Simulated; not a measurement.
# SrTi: one candidate structure

Where does SrTi go from the start given, CuAu (L1_0) type (P4/mmm, No. 123)?

Program: an electronic-structure code. Level of theory: DFT PBE, scalar-relativistic, plane waves, PAW. These are calculated values, not measurements.

**1. The structure to begin with**

Symmetry: P4/mmm, No. 123, tetragonal system. The conventional cell has a = 3.351 Å, b = 3.351 Å, c = 4.392 Å, α = 90.00°, β = 90.00°, γ = 90.00°. Sr (site symmetry 4/mmm) has 8 Ti at 3.23 Å and 4 Sr at 3.35 Å as nearest neighbours. Ti (site symmetry 4/mmm) has 8 Sr at 3.23 Å and 4 Ti at 3.35 Å as nearest neighbours.

As a file:

```xyz
2
Lattice="3.3508 0.0000 0.0000 0.0000 3.3508 0.0000 0.0000 0.0000 4.3920" Properties=species:S:1:pos:R:3 pbc="T T T"
Sr    1.6754    1.6754    2.1960
Ti    0.0000    0.0000    0.0000
```

**2. A first look at the start**

Contents of input.yaml:

```yaml
crystal:
  lattice:
    - [3.3508225211, 0.0, 0.0]
    - [0.0, 3.3508225211, 0.0]
    - [0.0, 0.0, 4.3919709473]
  atoms:
    - { symbol: Sr, position: [0.5, 0.5, 0.5] }
    - { symbol: Ti, position: [0.0, 0.0, 0.0] }
basis:
  ecutwfc: 420
kpoints:
  mp_grid: { grid: [6, 6, 4] }
hamiltonian:
  xc: pbe
scf:
  occupations: { method: gaussian, width: 0.1 }
  lower_state_search: "off"
output:
  forces: true
  stress: true
  eigenvalues: true
```

Started as:

```sh
$ dft run input.yaml --threads 1 --pin off --max-ram 2560MiB --backend cpu --events-out ev --progress --plain --runs-dir out
```

Output, shortened:

```text
[...]
SCF converged after 6 iterations
Free energy (F): -6041.798823 eV
[...]
E sigma→0 (E₀):  -6041.791082 eV
Entropy (-TS):   -0.015482 eV (-7.741 meV/atom)
Fermi energy:    10.671310 eV
[...]
--- Forces (eV/Å), atoms counted from 1 ---
  atom   1  Sr    -0.00000000     0.00000000     0.00000000
  atom   2  Ti     0.00000000     0.00000000     0.00000000
[...]
--- Stress (GPa, compression-positive) ---
        6.416541       0.000000       0.000000
        0.000000       6.416541       0.000000
        0.000000       0.000000       9.130549
  P = ⅓ Tr σ = 7.3212 GPa (73.212 kbar)
--- Band table (eV; the first three rows and the last of 30) ---
  k-point 0: bands = ["-46.3022", "-24.0249", "-22.6357", "-22.5029", "-22.5029", "-6.1265", "-5.7070", "-5.7070", "6.0292", "9.0372", "9.6781", "11.6611", "11.6611", "12.4961", "13.4460"]
[...]
```

Run time: 1.4 s. Hardware: 1 thread of Arm Neoverse V1, shared host; peak memory 0.3 GiB.

The probe gives pressure 7.3 GPa, largest force 0.00 eV/Å, gap on this mesh none (metal). Stress or forces are large, so a loose relaxation on a coarse mesh comes first.

**3. Rough relaxation on the coarse mesh**

Edit input.yaml of step 2 so:

```diff
@@ -21 +21,6 @@
   eigenvalues: true
+relax:
+  adjacent_minimum: "off"
+  f_tol: 0.04
+  max_steps: 70
+  cell: { stress_tol: 0.4 }
```

Started as:

```sh
$ dft run input.yaml --threads 1 --pin off --max-ram 2560MiB --backend cpu --events-out ev --progress --plain --runs-dir out
```

Output:

```text
Warning: RAYON_NUM_THREADS=1 ignored (pool sized by the plan → 1); use --threads N
Engine: dft, aarch64-unknown-linux-gnu
Pseudopotentials: kind: paw
Pseudopotential: Sr, paw, valence charge 10, recommended cutoff 420 eV (normal), Sr.paw
Pseudopotential: Ti, paw, valence charge 12, recommended cutoff 420 eV (normal), Ti.paw
Functional definition: PBE
  parameter kappa = 0.804
  parameter beta = 0.06672455060314922
  exchange = pbe_x(kappa = kappa, mu = beta*pi^2/3)
  correlation = pbe_c(beta = beta)
Crystal: 2 atoms, lattice volume = 49.313 Å³
Basis set: ecut = 420 eV, 991 PW (Γ), exchange–correlation on 48×48×60 points (8 copies of the dense FFT grid, shifted against one another)
Bands: 15, of which v1, the nominal top of the filled ones, is band 11 counted from 1 (10 counted from 0)
Symmetry: 16 space group operations
Space group: P4/mmm (ITA 123), of the structure as read, at distance tolerance 3.7e-5 Å
k-points: 30 of 144
Non-local potential: Sr, projectors of the file, l = 0: 3, l = 1: 2, l = 2: 2
Non-local potential: Ti, projectors of the file, l = 0: 3, l = 1: 2, l = 2: 3, l = 3: 1
PAW form: soft (Blöchl's): semilocal exchange-correlation on the pseudo side does not see the compensation charge
PAW one-centre angular grid: Sr, 110 points (default); XC on 64 Gauss nodes
PAW one-centre angular grid: Ti, 590 points (default); XC on 64 Gauss nodes
Initial density: superposition of atomic densities (neutral atoms: chi_scale 0, normalization atom), corrected by the library's trained network
Initial wavefunctions: pseudopotential atomic-orbital guess
Functional: x = pbe(κ = 0.804, μ = 0.2195149727645171), c = pbe(β = 0.06672455060314922)
SCF iter   1: F=—  HF=-6041.800850 eV  |F-HF|=—  |Δ(HF+E_count)|=         —  Δρ=5.79e-3  dr2=2.21e-2  ethr=1.77e-3  ⟨swp⟩=6.2  Hψ=2692  notcnv=0
preconditioner: auto → Kerker (q_TF=auto, 2.385 Å⁻¹)  [metal: Δε(μ)=0.040 eV  Ē_g=9.954 eV  σ=0.100 eV  W_gap=0.22  n_scr=14 (ndim 8)  ℏωp=18.3 eV  f_vac=0.000  D(μ)=3.19/eV (n_scr^D=36)]
SCF iter   2: F=—  HF=-6041.798836 eV  |F-HF|=—  |Δ(HF+E_count)|=   2.01e-3  Δρ=2.41e-3  dr2=3.25e-3  ethr=1.00e-4  ⟨swp⟩=1.5  Hψ=727  notcnv=0
SCF iter   3: F=—  HF=-6041.798827 eV  |F-HF|=—  |Δ(HF+E_count)|=   8.97e-6  Δρ=6.90e-4  dr2=1.96e-4  ethr=1.48e-5  ⟨swp⟩=2.0  Hψ=515  notcnv=0
SCF iter   4: F=—  HF=-6041.798862 eV  |F-HF|=—  |Δ(HF+E_count)|=   3.50e-5  Δρ=1.60e-4  dr2=1.32e-5  ethr=8.89e-7  ⟨swp⟩=2.2  Hψ=560  notcnv=0
SCF iter   5: F=—  HF=-6041.798823 eV  |F-HF|=—  |Δ(HF+E_count)|=   3.86e-5  Δρ=2.98e-5  dr2=5.06e-7  ethr=6.00e-8  ⟨swp⟩=2.2  Hψ=579  notcnv=0
SCF iter   6: F=-6041.798823 eV  HF=-6041.798823 eV  |F-HF|=1.32e-8  |Δ(HF+E_count)|=   6.59e-9  Δρ=8.69e-6  dr2=2.90e-8  ethr=4.55e-10  ⟨swp⟩=6.8  Hψ=2223  notcnv=0
SCF 1 converged in 6 iterations: F = -6041.798823 eV  dr2 = 2.90e-8
relax step   1: F+E_penalty+E_count = -6041.79882321 eV  Δ(F+E_penalty+E_count) = +0.000e0 eV  max|allowed force component| = 1.104e-29 eV/Å  Δτ_max = 0.0000 Å  P = +7.321 GPa  Ω = 49.313 Å³  (6 SCF iters, dr2 threshold 1.00e-7 eV, accepted)
Crystal: 2 atoms, lattice volume = 54.807 Å³
Basis set: ecut = 420 eV, 1067 PW (Γ), exchange–correlation on 48×48×60 points (8 copies of the dense FFT grid, shifted against one another)
Initial density: handed on by an earlier stage of this run
Initial wavefunctions: those handed on with the density
iter 1 solved again at ethr=2.83e-4 eV; its pass at ethr=3.10e-3 eV (dr2=6.22e-2 eV) is discarded
SCF iter   1: F=—  HF=-6041.981242 eV  |F-HF|=—  |Δ(HF+E_count)|=         —  Δρ=8.54e-3  dr2=6.34e-2  ethr=2.83e-4  ⟨swp⟩=1.0  Hψ=3048  notcnv=0
preconditioner: auto → Kerker (q_TF=auto, 2.343 Å⁻¹)  [metal: Δε(μ)=0.022 eV  Ē_g=1.999 eV  σ=0.100 eV  W_gap=0.13  n_scr=14 (ndim 8)  ℏωp=12.3 eV  f_vac=0.000  D(μ)=3.90/eV (n_scr^D=36)]
SCF iter   2: F=—  HF=-6041.974527 eV  |F-HF|=—  |Δ(HF+E_count)|=   6.72e-3  Δρ=3.36e-3  dr2=8.61e-3  ethr=2.83e-4  ⟨swp⟩=2.0  Hψ=564  notcnv=0
SCF iter   3: F=—  HF=-6041.973546 eV  |F-HF|=—  |Δ(HF+E_count)|=   9.81e-4  Δρ=7.83e-4  dr2=2.95e-4  ethr=3.91e-5  ⟨swp⟩=2.0  Hψ=515  notcnv=0
SCF iter   4: F=—  HF=-6041.973585 eV  |F-HF|=—  |Δ(HF+E_count)|=   3.90e-5  Δρ=1.95e-4  dr2=1.33e-5  ethr=1.34e-6  ⟨swp⟩=2.0  Hψ=631  notcnv=0
SCF iter   5: F=—  HF=-6041.973636 eV  |F-HF|=—  |Δ(HF+E_count)|=   5.15e-5  Δρ=5.37e-5  dr2=1.66e-6  ethr=6.06e-8  ⟨swp⟩=2.2  Hψ=746  notcnv=0
SCF iter   6: F=-6041.973636 eV  HF=-6041.973636 eV  |F-HF|=1.46e-8  |Δ(HF+E_count)|=   1.19e-7  Δρ=1.31e-5  dr2=9.17e-8  ethr=9.09e-10  ⟨swp⟩=4.6  Hψ=2079  notcnv=0
the search or the solves at the SCF's close seem to have found levels that the self-consistency loop had missed (the run counts 1). By its estimate they hold under 1e-12 electrons; where the run keeps them, the occupations were computed again with them
SCF 2 converged in 6 iterations: F = -6041.973636 eV  dr2 = 9.17e-8
relax step   2: F+E_penalty+E_count = -6041.97363587 eV  Δ(F+E_penalty+E_count) = -1.748e-1 eV  max|allowed force component| = 8.875e-31 eV/Å  Δτ_max = 0.0000 Å  P = +2.564 GPa  Ω = 54.807 Å³  energy of the carried Pulay correction = -2.141e-4 eV  (6 SCF iters, dr2 threshold 2.00e-7 eV, accepted)
Crystal: 2 atoms, lattice volume = 58.308 Å³
Basis set: ecut = 420 eV, 1133 PW (Γ), exchange–correlation on 48×48×60 points (8 copies of the dense FFT grid, shifted against one another)
iter 1 solved again at ethr=1.22e-4 eV; its pass at ethr=3.10e-3 eV (dr2=2.68e-2 eV) is discarded
SCF iter   1: F=—  HF=-6042.022429 eV  |F-HF|=—  |Δ(HF+E_count)|=         —  Δρ=5.29e-3  dr2=2.68e-2  ethr=1.22e-4  ⟨swp⟩=2.0  Hψ=3086  notcnv=0
preconditioner: auto → Kerker (q_TF=auto, 2.319 Å⁻¹)  [metal: Δε(μ)=0.016 eV  Ē_g=1.928 eV  σ=0.100 eV  W_gap=0.09  n_scr=14 (ndim 8)  ℏωp=11.9 eV  f_vac=0.000  D(μ)=4.66/eV (n_scr^D=48)]
SCF iter   2: F=—  HF=-6042.020434 eV  |F-HF|=—  |Δ(HF+E_count)|=   1.99e-3  Δρ=2.18e-3  dr2=3.59e-3  ethr=1.22e-4  ⟨swp⟩=1.6  Hψ=477  notcnv=0
SCF iter   3: F=—  HF=-6042.020346 eV  |F-HF|=—  |Δ(HF+E_count)|=   8.84e-5  Δρ=5.97e-4  dr2=1.50e-4  ethr=1.63e-5  ⟨swp⟩=1.9  Hψ=509  notcnv=0
SCF iter   4: F=—  HF=-6042.020468 eV  |F-HF|=—  |Δ(HF+E_count)|=   1.23e-4  Δρ=1.30e-4  dr2=7.73e-6  ethr=6.80e-7  ⟨swp⟩=2.2  Hψ=633  notcnv=0
SCF iter   5: F=—  HF=-6042.020469 eV  |F-HF|=—  |Δ(HF+E_count)|=   1.23e-6  Δρ=3.60e-5  dr2=6.23e-7  ethr=3.51e-8  ⟨swp⟩=2.7  Hψ=787  notcnv=0
SCF iter   6: F=-6042.020469 eV  HF=-6042.020469 eV  |F-HF|=1.69e-8  |Δ(HF+E_count)|=   5.65e-8  Δρ=1.11e-5  dr2=6.62e-8  ethr=9.09e-10  ⟨swp⟩=6.3  Hψ=2149  notcnv=0
SCF 3 converged in 6 iterations: F = -6042.020469 eV  dr2 = 6.62e-8
relax step   3: F+E_penalty+E_count = -6042.02046934 eV  Δ(F+E_penalty+E_count) = -4.683e-2 eV  max|allowed force component| = 6.903e-31 eV/Å  Δτ_max = 0.0000 Å  P = +0.278 GPa  Ω = 58.308 Å³  energy of the carried Pulay correction = -3.351e-4 eV  (6 SCF iters, dr2 threshold 2.00e-7 eV, accepted)
[... 12 lines left out ...]
relax step   4: F+E_penalty+E_count = -6042.02923014 eV  Δ(F+E_penalty+E_count) = -8.761e-3 eV  max|allowed force component| = 2.958e-31 eV/Å  Δτ_max = 0.0000 Å  P = -0.359 GPa  Ω = 59.264 Å³  energy of the carried Pulay correction = -3.634e-4 eV  (6 SCF iters, dr2 threshold 2.00e-7 eV, accepted)
[... 12 lines left out ...]
relax step   5: F+E_penalty+E_count = -6042.03334451 eV  Δ(F+E_penalty+E_count) = -4.114e-3 eV  max|allowed force component| = 1.302e-29 eV/Å  Δτ_max = 0.0000 Å  P = +0.036 GPa  Ω = 58.392 Å³  energy of the carried Pulay correction = -3.303e-4 eV  (6 SCF iters, dr2 threshold 2.00e-7 eV, accepted)
[... 12 lines left out ...]
relax step   6: F+E_penalty+E_count = -6042.03470677 eV  Δ(F+E_penalty+E_count) = -1.362e-3 eV  max|allowed force component| = 7.889e-31 eV/Å  Δτ_max = 0.0000 Å  P = -0.026 GPa  Ω = 58.266 Å³  energy of the carried Pulay correction = -3.219e-4 eV  (7 SCF iters, accepted)
[... 11 lines left out ...]
relax step   7: F+E_penalty+E_count = -6042.04131147 eV  Δ(F+E_penalty+E_count) = -6.605e-3 eV  max|allowed force component| = 2.367e-30 eV/Å  Δτ_max = 0.0000 Å  P = +0.202 GPa  Ω = 58.266 Å³  stress off target by 4.39e-1 GPa  SCF on the basis re-selected at this cell (its energy is not comparable with the rows above)  (6 SCF iters)
[... 13 lines left out ...]
relax step   8: F+E_penalty+E_count = -6042.04213380 eV  Δ(F+E_penalty+E_count) = -8.223e-4 eV  max|allowed force component| = 0.000e0 eV/Å  Δτ_max = 0.0000 Å  P = +0.037 GPa  Ω = 58.514 Å³  energy of the carried Pulay correction = -9.140e-6 eV  (6 SCF iters, dr2 threshold 2.00e-7 eV, accepted)
iter 1 solved again at ethr=3.34e-7 eV; its pass at ethr=3.10e-3 eV (dr2=7.34e-5 eV) is discarded
SCF iter   1: F=—  HF=-6042.042200 eV  |F-HF|=—  |Δ(HF+E_count)|=         —  Δρ=5.93e-5  dr2=4.72e-8  ethr=3.34e-7  ⟨swp⟩=3.7  Hψ=4144  notcnv=0
eigensolver tolerance schedule: the retry pair's looser diagonalisation over-reported the residual by 1553.47 of it (diagonalisation noise at 0.20 of the residual, at the tolerance the schedule requests for it); recorded, not acted on — ethr = c·dr2/N_el stays at c = 1.0e-1
preconditioner: auto → Kerker (q_TF=auto, 2.318 Å⁻¹)  [metal: Δε(μ)=0.042 eV  Ē_g=1.965 eV  σ=0.100 eV  W_gap=0.23  n_scr=14 (ndim 8)  ℏωp=11.9 eV  f_vac=0.000  D(μ)=4.93/eV (n_scr^D=50)]
SCF iter   2: F=—  HF=-6042.042140 eV  |F-HF|=—  |Δ(HF+E_count)|=   6.02e-5  Δρ=3.00e-5  dr2=1.21e-8  ethr=2.15e-10  ⟨swp⟩=3.0  Hψ=932  notcnv=0
iter 3 did not close the SCF: its close was put off for the readings that it lacked (scf_convergence_deferred on its scf_iter line)
SCF iter   3: F=-6042.042142 eV  HF=-6042.042142 eV  |F-HF|=2.00e-9  |Δ(HF+E_count)|=   2.63e-6  Δρ=1.16e-6  dr2=3.70e-10  ethr=5.50e-11  ⟨swp⟩=2.2  Hψ=588  notcnv=0
iter 4 did not close the SCF: its close was put off for the readings that it lacked (scf_convergence_deferred on its scf_iter line)
SCF iter   4: F=-6042.042142 eV  HF=-6042.042142 eV  |F-HF|=2.36e-11  |Δ(HF+E_count)|=   2.16e-9  Δρ=2.71e-7  dr2=6.13e-11  ethr=1.68e-12  ⟨swp⟩=1.9  Hψ=613  notcnv=0
iter 5 did not close the SCF: its close was put off for the readings that it lacked (scf_convergence_deferred on its scf_iter line)
SCF iter   5: F=-6042.042142 eV  HF=-6042.042142 eV  |F-HF|=0.00e0  |Δ(HF+E_count)|=  7.28e-12  Δρ=1.10e-7  dr2=1.05e-11  ethr=1.00e-12  ⟨swp⟩=1.0  Hψ=450  notcnv=0
iter 6 did not close the SCF: its close was put off for the readings that it lacked (scf_convergence_deferred on its scf_iter line)
SCF iter   6: F=-6042.042142 eV  HF=-6042.042142 eV  |F-HF|=0.00e0  |Δ(HF+E_count)|=  5.46e-12  Δρ=1.97e-8  dr2=1.60e-13  ethr=1.00e-12  ⟨swp⟩=1.0  Hψ=450  notcnv=0
SCF iter   7: F=-6042.042142 eV  HF=-6042.042142 eV  |F-HF|=9.09e-13  |Δ(HF+E_count)|=    0.00e0  Δρ=5.21e-9  dr2=9.72e-15  ethr=1.00e-12  ⟨swp⟩=1.6  Hψ=1063  notcnv=0
SCF 9 converged in 7 iterations: F = -6042.042142 eV  dr2 = 9.72e-15
relax step   9: F+E_penalty+E_count = -6042.04214247 eV  Δ(F+E_penalty+E_count) = -8.663e-6 eV  max|allowed force component| = 2.367e-30 eV/Å  Δτ_max = 0.0000 Å  P = +0.036 GPa  Ω = 58.514 Å³  stress off target by 9.17e-2 GPa  SCF on the basis re-selected at this cell (its energy is not comparable with the rows above)  (7 SCF iters)
basis re-selected at this cell: Δ(F+E_penalty+E_count) = -8.663e-6 eV, ΔP = -0.001 GPa vs the last step (what re-selecting the basis moved, of the pressure what is left beyond the Pulay correction that the steps carried, after the strain that the cell walked since its last selection, with what the two solves' SCF thresholds leave and, on support functions, any second-order correction that the steps lacked; it is no measure of the basis error at this ecutwfc). This SCF's stress stands 9.17e-2 GPa from its target on what of the cell is left free (relax.cell.stress_tol is 4.00e-1 GPa) and its largest allowed force component is 2.37e-30 eV/Å (relax.f_tol is 4.00e-2 eV/Å): within both
SCF converged after 7 iterations
Free energy (F): -6042.042142 eV
Harris-Foulkes:  -6042.042142 eV  (|F-HF|=9.09e-13)
Internal energy: -6042.017502 eV  (E = F + TS)
E sigma→0 (E₀):  -6042.029822 eV
Entropy (-TS):   -0.024641 eV (-12.320 meV/atom)
Fermi energy:    8.706308 eV
--- Per-component energies (eV) ---
  E_band       = -302.892570
  E_kinetic    = 514.636759
  E_local      = -1700.749151  (includes V_loc(G=0)·N_el)
  E_nonlocal   = 212.792734
  E_hartree    = 581.567695
  E_xc         = -268.412446
  E_vxc        = -280.837252  (∫ρ·V_xc dr)
  E_paw        = -3742.628502  (= ΣΔE_a)
  E_vpaw       = -211.871173  (= ΣTr[D̂ρ^β])
  E_aug_tail   = 0.000123  (compensation charges beyond the density's cutoff)
  E_ewald      = -1639.224714
  E_smearing   = -0.024641  (= −TS)
  E_closure    = 0.000000  (closes the sum)
  Σ components = -6042.042142   (vs F -6042.042142, Δ=0.00e0)
--- Forces (eV/Å), atoms counted from 1 ---
  atom   1  Sr     0.00000000     0.00000000     0.00000000
  atom   2  Ti     0.00000000     0.00000000     0.00000000
  max |Σ_I F_I| component: 4.73e-30 eV/Å
--- Stress (GPa, compression-positive) ---
        0.008771       0.000000       0.000000
        0.000000       0.008771       0.000000
        0.000000       0.000000       0.091656
  P = ⅓ Tr σ = 0.0364 GPa (0.364 kbar)
--- Band table (eV; the first three rows and the last of 30) ---
  k-point 0: bands = ["-48.4998", "-26.4187", "-24.8082", "-24.6782", "-24.6782", "-8.4508", "-8.1059", "-8.1059", "4.2311", "7.3735", "8.1608", "9.7387", "9.7387", "10.4862", "10.6123"]
  k-point 1: bands = ["-48.4998", "-26.4203", "-24.8059", "-24.6782", "-24.6782", "-8.4707", "-8.1063", "-8.1063", "4.7181", "7.1814", "8.2778", "9.5346", "9.8187", "9.8187", "10.4924"]
  k-point 2: bands = ["-48.4998", "-26.4218", "-24.8037", "-24.6782", "-24.6782", "-8.4905", "-8.1067", "-8.1067", "5.7569", "6.2544", "8.4190", "9.1289", "9.9071", "9.9071", "10.2722"]
  k-point 29: bands = ["-48.4884", "-26.2445", "-24.7933", "-24.7461", "-24.7461", "-8.8737", "-8.8737", "-8.2295", "8.1125", "8.1627", "8.8384", "8.8384", "9.3965", "9.3965", "9.5256"]
--- Relaxed structure (7 steps of the walk, 7 accepted, 2 SCFs on fresh bases) ---
  F+E_penalty+E_count = -6042.04214247 eV   max|allowed force component| = 2.367e-30 eV/Å   (the final SCF, on the basis selected at the relaxed cell)
  cell:  # Å, volume = 58.5144 Å³
    - [3.381338035999994, 1.0558990319430541e-33, 0.0]
    - [1.0558990319430541e-33, 3.381338035999994, 0.0]
    - [0.0, 0.0, 5.117829180805251]
  atoms:
    - { symbol: Sr, position: [0.5, 0.5, 0.5] }
    - { symbol: Ti, position: [2.40689164830614e-34, -2.6949047722325854e-35, 0.0] }
```

Run time: 15 s. Hardware: 1 thread of Arm Neoverse V1, shared host; peak memory 0.33 GiB.

Relaxation path:

```
step  energy from step 1 (eV/cell)  largest force component (eV/Å)  pressure (GPa)  volume (Å³)
   1                        0.0000                          0.0000            7.32        49.31
   2                       -0.1748                          0.0000            2.56        54.81
   3                       -0.2216                          0.0000            0.28        58.31
   4                       -0.2304                          0.0000           -0.36        59.26
   5                       -0.2345                          0.0000            0.04        58.39
   6                       -0.2359                          0.0000           -0.03        58.27
   7                       -0.2425                          0.0000            0.20        58.27
   8                       -0.2433                          0.0000            0.04        58.51
   9                       -0.2433                          0.0000            0.04        58.51
```

Step 1 is the start. Steps 7, 9 each repeat the geometry before them on a plane-wave basis chosen anew, so the energy can jump there without any move.

|  | before | after | change |
| --- | --- | --- | --- |
| a (Å) | 3.351 | 3.381 | +0.9 % |
| b (Å) | 3.351 | 3.381 | +0.9 % |
| c (Å) | 4.392 | 5.118 | +16.5 % |
| volume (Å³/atom) | 24.66 | 29.26 | +18.7 % |
| shortest distance (Å) | 3.231 | 3.381 | +4.7 % |
| space group (0.01 Å) | P4/mmm | P4/mmm | same |

Forces and stress were held to the start's 16 operations: a distortion of lower symmetry was not tested.

**4. Full relaxation**

Contents of input.yaml:

```yaml
crystal:
  lattice:
    - [3.381338036, 0.0, 0.0]
    - [0.0, 3.381338036, 0.0]
    - [0.0, 0.0, 5.1178291808]
  atoms:
    - { symbol: Sr, position: [0.5, 0.5, 0.5] }
    - { symbol: Ti, position: [0.0, 0.0, 0.0] }
basis:
  ecutwfc: 420
kpoints:
  mp_grid: { grid: [16, 16, 12] }
hamiltonian:
  xc: pbe
scf:
  occupations: { method: gaussian, width: 0.1 }
output:
  forces: true
  stress: true
  eigenvalues: true
relax:
  adjacent_minimum: "off"
  f_tol: 0.01
  max_steps: 80
  cell: { stress_tol: 0.05 }
```

Started as:

```sh
$ dft run input.yaml --threads 1 --pin off --max-ram 2560MiB --backend cpu --events-out ev --progress --plain --runs-dir out
```

Output, shortened:

```text
Warning: RAYON_NUM_THREADS=1 ignored (pool sized by the plan → 1); use --threads N
[...]
[... 4 set-up lines as earlier in the session ...]
[...]
Crystal: 2 atoms, lattice volume = 58.514 Å³
Basis set: ecut = 420 eV, 1129 PW (Γ), exchange–correlation on 48×48×72 points (8 copies of the dense FFT grid, shifted against one another)
Bands: 15, of which v1, the nominal top of the filled ones, is band 11 counted from 1 (10 counted from 0)
[... 1 set-up line as earlier in the session ...]
Space group: P4/mmm (ITA 123), of the structure as read, at distance tolerance 3.9e-5 Å
k-points: 315 of 3072
[...]
SCF iter   1: F=—  HF=-6042.045514 eV  |F-HF|=—  |Δ(HF+E_count)|=         —  Δρ=5.29e-3  dr2=3.19e-2  ethr=1.77e-3  ⟨swp⟩=6.2  Hψ=29505  notcnv=0
[...]
--- Stress (GPa, compression-positive) ---
        0.009686      -0.000000       0.000000
       -0.000000       0.009686      -0.000000
        0.000000      -0.000000       0.001617
  P = ⅓ Tr σ = 0.0070 GPa (0.070 kbar)
--- Band table (eV; the first three rows and the last of 315) ---
  k-point 0: bands = ["-48.4902", "-26.4436", "-24.8040", "-24.6638", "-24.6638", "-8.4686", "-8.1202", "-8.1202", "4.2301", "7.3670", "8.1784", "9.7620", "9.7620", "10.5168", "10.5254"]
[...]
--- Relaxed structure (3 steps of the walk, 3 accepted, 1 SCFs on fresh bases) ---
  F+E_penalty+E_count = -6042.04290234 eV   max|allowed force component| = 2.046e-30 eV/Å   (the final SCF, on the basis selected at the relaxed cell)
  cell:  # Å, volume = 58.5322 Å³
    - [3.3690310836289132, -1.6564507370507024e-33, -2.306450393361737e-34]
    - [-1.6564507370507024e-33, 3.3690310836289132, 6.6834642080368525e-34]
    - [-1.2694296003578582e-34, 1.0115767127851683e-33, 5.1568567893579065]
  atoms:
    - { symbol: Sr, position: [0.5, 0.5, 0.5] }
    - { symbol: Ti, position: [3.3373610232839676e-37, -2.447398083741576e-36, -6.01777646410811e-37] }
```

Wall time 65 s (1 thread of Arm Neoverse V1, shared host); peak memory 0.53 GiB.

The steps of the relaxation:

| step | energy from step 1 (eV/cell) | largest force component (eV/Å) | pressure (GPa) | volume (Å³) |
| --- | --- | --- | --- | --- |
| 1 | 0.0000 | 0.0000 | 0.05 | 58.51 |
| 2 | -0.0002 | 0.0000 | 0.01 | 58.58 |
| 3 | -0.0003 | 0.0000 | 0.01 | 58.53 |
| 4 | -0.0003 | 0.0000 | 0.01 | 58.53 |

Step 1 is the start. Step 4 repeats the geometry before it on a plane-wave basis chosen anew for that cell, so its energy need not be comparable with the rows above.

|  | before | after | change |
| --- | --- | --- | --- |
| a (Å) | 3.381 | 3.369 | -0.4 % |
| b (Å) | 3.381 | 3.369 | -0.4 % |
| c (Å) | 5.118 | 5.157 | +0.8 % |
| volume (Å³/atom) | 29.26 | 29.27 | 0.0 % |
| shortest distance (Å) | 3.381 | 3.369 | -0.4 % |
| space group (0.01 Å) | P4/mmm | P4/mmm | same |

Forces and stress were held to the start's 16 operations: a distortion of lower symmetry was not tested.

[end of part 1 of 2]
